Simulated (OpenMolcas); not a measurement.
**C, step by step**

Aim: a series of 9 runs (UHF/6-31G*, CASSCF(4,4)/6-31G*, CASPT2(4,4)/6-31G*, CASPT2[IPEA 0](4,4)/6-31G*, SC-NEVPT2(4,4)/6-31G*, PC-NEVPT2(4,4)/6-31G*, MC-PDFT[tPBE](4,4)/6-31G*, MC-PDFT[ftPBE](4,4)/6-31G*, and more) of C. 

Program for the calculation: OpenMolcas 26.06.

52 further runs of the same task are left out: 52 set aside as unsound or not needed.

## 1. A single-point energy at UHF/6-31G(d) (spherical functions) (run 1)

Contents of step1.input:

```
>>> EXPORT MOLCAS_PRINT=2

&GATEWAY
  BASLIB
  $CurrDir
  BASISSET
  C.6-31Gs....
  C1 0.000000 0.000000 0.000000 angstrom
  End of Basis

&SEWARD

&SCF
  UHF
  SPIN
  3
  PRORBITALS
  1 1
```

The basis set 6-31G* is read from a file made from the Basis Set Exchange's data (not shown).

On the command line:

```
$ export MOLCAS_MEM=1860
$ pymolcas step1.input > step1.log
```

The log of the run:

```text
--- Start Module: gateway ---
[...]
--- Stop Module: gateway /rc=_RC_ALL_IS_WELL_ ---
--- Start Module: seward ---
[...]
      Basis functions           14
--- Stop Module: seward /rc=_RC_ALL_IS_WELL_ ---
[...]
--- Start Module: scf ---
[...]
       Convergence after  20 Iterations
[...]
::    Total SCF energy                                -37.6805766559
[...]
      Total spin, S                                     1.0015693819
[...]
      Total electronic charge=    6.000000
      Total            charge=   -0.000000
[...]
      Dipole Moment (debye):
      Origin of the operator (angstrom)=    0.0000    0.0000    0.0000
                   X=  6.3084E-16               Y=  1.4580E-16               Z=  6.1657E-17           Total=  6.5040E-16
      Quadrupole Moment (debye*angstrom):
[...]
--- Stop Module: scf /rc=_RC_ALL_IS_WELL_ ---
[...]
```

It took 3.6 s on 1 thread of AMD EPYC 7R43 (Zen 3), shared host; peak memory 0.36 GiB.

## 2. The C atom: the energy at CASSCF(4,4)/6-31G(d) (spherical functions) (run 2)

Contents of step2.input:

```
* C CASSCF
>>> EXPORT MOLCAS_PRINT=2
&GATEWAY
BasLib=$CurrDir
BasisSet
C.6-31Gs....
C1 0.000000 0.000000 0.000000 angstrom
End of Basis
&SEWARD
&RASSCF
FileOrb=$CurrDir/step1.UnaOrb
Spin=3
Nactel=4 0 0
Inactive=1
Ras2=4
OrbListing=NoCore
```

The basis set 6-31G* is read from a file made from the Basis Set Exchange's data (not shown).

Run the same way, it converges to -37.68502 Eh (log not shown).

Runs 3 to 8 aren't shown in full; the table further down has their settings and results.

## 3. The C atom: a single-point energy at MRCI(4,4)/6-31G(d) (spherical functions) (run 9)

Contents of step9.inp:

```
>>> EXPORT MOLCAS_PRINT=2
&GATEWAY
BasLib=$CurrDir
BasisSet
C.6-31Gs....
C1 0.000000 0.000000 0.000000 angstrom
End of Basis
&SEWARD
&RASSCF
FileOrb=$CurrDir/step2.RasOrb
Spin=3
Nactel=4 0 0
Inactive=1
Ras2=4
OrbListing=NoCore
&MOTRA
LumOrb
Frozen=1
&GUGA
Electrons=4
Spin=3
Inactive=0
Active=4
CIAll=1
&MRCI
SDCI
```

The basis set 6-31G* is read from a file made from the Basis Set Exchange's data (not shown).

On the command line:

```
$ export MOLCAS_MEM=1860
$ pymolcas step9.inp > step9.log
```

The log of the run:

```text
--- Start Module: gateway ---
[...]
--- Stop Module: gateway /rc=_RC_ALL_IS_WELL_ ---
[...]
      Basis functions           14
[...]
      Number of active orbitals                  4
[...]
      Spin quantum number                      1.0
[...]
      Active orbitals                            4
[...]
      Number of CSFs                            15
[...]
      Number of root(s) required                 1
[...]
      Convergence after  4 iterations
[...]
      printout of CI-coefficients larger than  0.05 for root  1
      energy=     -37.685016
      conf/sym  1111     Coeff  Weight
             1  2uu0   0.99773 0.99546
      Natural orbitals and occupation numbers for root  1
      sym 1:   1.994898   1.000000   1.000000   0.005102
      ************************************************************************************************************************
      *                                                    Final results                                                     *
[...]
::    RASSCF root number  1 Total energy:    -37.68501646
[...]
      Dipole Moment (debye):
      Origin of the operator (angstrom)=    0.0000    0.0000    0.0000
                   X= -1.7582E-13               Y= -8.8031E-14               Z=  3.4422E-15           Total=  1.9666E-13
      Quadrupole Moment (debye*angstrom):
[...]
--- Start Module: guga ---
[...]
--- Stop Module: guga /rc=_RC_ALL_IS_WELL_ ---
[...]
       (But an ACPF correction will be computed)
       USE THE DEFAULT ACPF G-VALUE GFAC=  0.50000000000000000
[...]
                      CI ENERGY:   -37.75056964
[...]
                ACPF CORRECTION:    -0.00126225
[...]
      Total electronic charge=    6.000000
      Total            charge=   -0.000000
[...]
     ACPF CORRECTION:     -0.00126225
[...]
  CI State   1     Total energy:    -37.75056964     QDav:     -0.00257406     QACPF:     -0.00126225
[...]
```

It took 3.3 s on 1 thread of AMD EPYC 7R43 (Zen 3), shared host; peak memory 0.37 GiB.

## 4. All runs side by side

| run | level | active rule | inactive | energy (Eh) | dipole moment (D) of the reference | wall time |
| --- | --- | --- | --- | --- | --- | --- |
| 1 | UHF/6-31G* (spherical functions) | – | – | -37.680577 | 0.00 | 3.6 s |
| 2 | CASSCF(4,4)/6-31G* (spherical functions) | full valence | 1 | -37.685016 | 0.00 | 3.3 s |
| 3 | CASPT2(4,4)/6-31G* (spherical functions) | full valence | 1 | -37.733904 | 0.00 | 3.3 s |
| 4 | CASPT2[IPEA 0](4,4)/6-31G* (spherical functions) | full valence | 1 | -37.737167 | 0.00 | 3 s |
| 5 | SC-NEVPT2(4,4)/6-31G* (spherical functions) | full valence | 1 | -37.727957 | 0.00 | 3.3 s |
| 6 | PC-NEVPT2(4,4)/6-31G* (spherical functions) | full valence | 1 | -37.728164 | 0.00 | 3.3 s |
| 7 | MC-PDFT[tPBE](4,4)/6-31G* (spherical functions) | full valence | 1 | -37.777490 | 0.00 | 3.6 s |
| 8 | MC-PDFT[ftPBE](4,4)/6-31G* (spherical functions) | full valence | 1 | -37.790973 | 0.00 | 3.3 s |
| 9 | MRCI(4,4)/6-31G* (spherical functions) | full valence | 1 | -37.750570 | 0.00 | 3.3 s |

## 5. Summary of results

```
                                     quantity         value
                  C atom, run 9: total energy  -37.75057 Eh
C atom, run 9: dipole moment (CASSCF density)        0.00 D
```

**Reading.** Below the UHF energy at the same shape and in the same basis (6-31G*): CASSCF(4,4) -4.4 mEh; CASPT2(4,4) -53.3 mEh; CASPT2[IPEA 0](4,4) -56.6 mEh; SC-NEVPT2(4,4) -47.4 mEh; PC-NEVPT2(4,4) -47.6 mEh; MRCI(4,4) -70.0 mEh. Active-space methods hold only the correlation inside their space unless a perturbation or CI step follows. All runs together took 30 s, the longest 3.6 s.
